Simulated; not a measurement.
**La3Ti: one candidate of a structure search**

Method: DFT PBE, scalar-relativistic, plane waves, PAW.

**1. The system as given**

Symmetry: Pm-3m, No. 221, cubic system. The conventional cell has a = 4.776 Å, b = 4.776 Å, c = 4.776 Å, α = 90.00°, β = 90.00°, γ = 90.00°. Around La (site symmetry 4/mmm) lie 8 La at 3.38 Å and 4 Ti at 3.38 Å. Ti (site symmetry m-3m) has 12 La at 3.38 Å as nearest neighbours.

As a file:

```
La Ti
1.0
     4.77625    0.00000    0.00000
     0.00000    4.77625    0.00000
     0.00000    0.00000    4.77625
La Ti
3 1
Direct
  0.00000 0.50000 0.50000
  0.50000 0.00000 0.50000
  0.50000 0.50000 0.00000
  0.00000 0.00000 0.00000
```

A structure generator made this guess: species swapped into a database cell of SrPb3 (Pm-3m, No. 221), with Ti on the Sr sites and La on the Pb sites. Its size is a rough estimate.

**2. A first look at the guess**

Contents of input.yaml:

```yaml
crystal:
  lattice:
    - [4.77624987, 0.0, 0.0]
    - [0.0, 4.77624987, 0.0]
    - [0.0, 0.0, 4.77624987]
  atoms:
    - { symbol: La, position: [0.0, 0.5, 0.5] }
    - { symbol: La, position: [0.5, 0.0, 0.5] }
    - { symbol: La, position: [0.5, 0.5, 0.0] }
    - { symbol: Ti, position: [0.0, 0.0, 0.0] }
basis:
  ecutwfc: 420
kpoints:
  mp_grid: { grid: [4, 4, 4] }
hamiltonian:
  xc: pbe
scf:
  occupations: { method: gaussian, width: 0.1 }
  lower_state_search: "off"
output:
  forces: true
  stress: true
  eigenvalues: true
```

Started as:

```
> dft run input.yaml --threads 1 --pin off --max-ram 2048MiB --backend cpu --events-out ev --progress --plain --runs-dir out
```

**Question.** How long does this run take on 1 thread of Arm Neoverse V2, shared host, and how much memory does it need?

About 1.9 s, with a peak of 0.36 GiB.
